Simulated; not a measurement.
# GaMo: a trial structure relaxed

The task: take a trial cell of GaMo to zero force and stress.

Computed with an electronic-structure code (DFT PBE, scalar-relativistic, plane waves, PAW, unless a step's input says otherwise).

### Step 1. The structure to begin with

Symmetry: P6_3/mmc, No. 194, hexagonal system. Conventional cell: a = 3.791 Å, b = 3.791 Å, c = 5.292 Å, α = 90.00°, β = 90.00°, γ = 120.00°. Ga (site symmetry -6m2) is surrounded by 6 Mo at 2.56 Å. Mo (site symmetry -3m) is surrounded by 6 Ga at 2.56 Å and 2 Mo at 2.65 Å.

As a file:

```cif
data_structure
_symmetry_space_group_name_H-M 'P 1'
_symmetry_Int_Tables_number 1
_cell_length_a 3.7908
_cell_length_b 3.7908
_cell_length_c 5.2919
_cell_angle_alpha 90.000
_cell_angle_beta 90.000
_cell_angle_gamma 120.000
_cell_volume 65.86
loop_
_atom_site_label
_atom_site_type_symbol
_atom_site_fract_x
_atom_site_fract_y
_atom_site_fract_z
_atom_site_occupancy
Ga1 Ga 0.33333 0.66667 0.25000 1
Ga2 Ga 0.66667 0.33333 0.75000 1
Mo1 Mo 0.00000 0.00000 0.00000 1
Mo2 Mo 0.00000 0.00000 0.50000 1
```

Recipe of the guess: species swapped into a database cell of SnIr (P6_3/mmc, No. 194), with Ga on the Sn sites and Mo on the Ir sites. The dimensions are guesses.

### Step 2. The guess as it stands, on a coarse mesh

File input.yaml:

```yaml
crystal:
  lattice:
    - [3.79084315, 0.0, 0.0]
    - [-1.89542157, 3.28296647, 0.0]
    - [0.0, 0.0, 5.29194101]
  atoms:
    - { symbol: Ga, position: [0.33333333, 0.66666667, 0.25] }
    - { symbol: Ga, position: [0.66666667, 0.33333333, 0.75] }
    - { symbol: Mo, position: [0.0, 0.0, 0.0] }
    - { symbol: Mo, position: [0.0, 0.0, 0.5] }
basis:
  ecutwfc: 420
kpoints:
  mp_grid: { grid: [6, 6, 4] }
hamiltonian:
  xc: pbe
scf:
  occupations: { method: gaussian, width: 0.1 }
  lower_state_search: "off"
output:
  forces: true
  stress: true
  eigenvalues: true
```

Started as:

```
$ dft run input.yaml --threads 1 --pin off --max-ram 2560MiB --backend cpu --events-out ev --progress --plain --runs-dir out
```

What it wrote, shortened:

```text
[...]
SCF converged after 7 iterations
Free energy (F): -17475.207866 eV
[...]
E sigma→0 (E₀):  -17475.200088 eV
Entropy (-TS):   -0.015555 eV (-3.889 meV/atom)
Fermi energy:    15.161148 eV
[...]
--- Forces (eV/Å), atoms counted from 1 ---
  atom   1  Ga    -0.00000000    -0.00000000     0.00000000
  atom   2  Ga    -0.00000000     0.00000000     0.00000000
  atom   3  Mo    -0.00000000     0.00000000    -0.00000000
  atom   4  Mo     0.00000000     0.00000000     0.00000000
[...]
--- Stress (GPa, compression-positive) ---
       11.734303       0.000000       0.000000
        0.000000      11.734303       0.000000
        0.000000       0.000000      22.509461
  P = ⅓ Tr σ = 15.3260 GPa (153.260 kbar)
--- Band table (eV; the first three rows and the last of 21) ---
[...]
```

It took 1.3 s on 1 thread of INTEL XEON PLATINUM 8581C at 2.30GHz (Emerald Rapids), shared host; peak memory 0.38 GiB.

The probe gives pressure 15.3 GPa, largest force 0.00 eV/Å, gap on this mesh none (metal). A cheap, loose relaxation comes first.

[end of part 1 of 3]
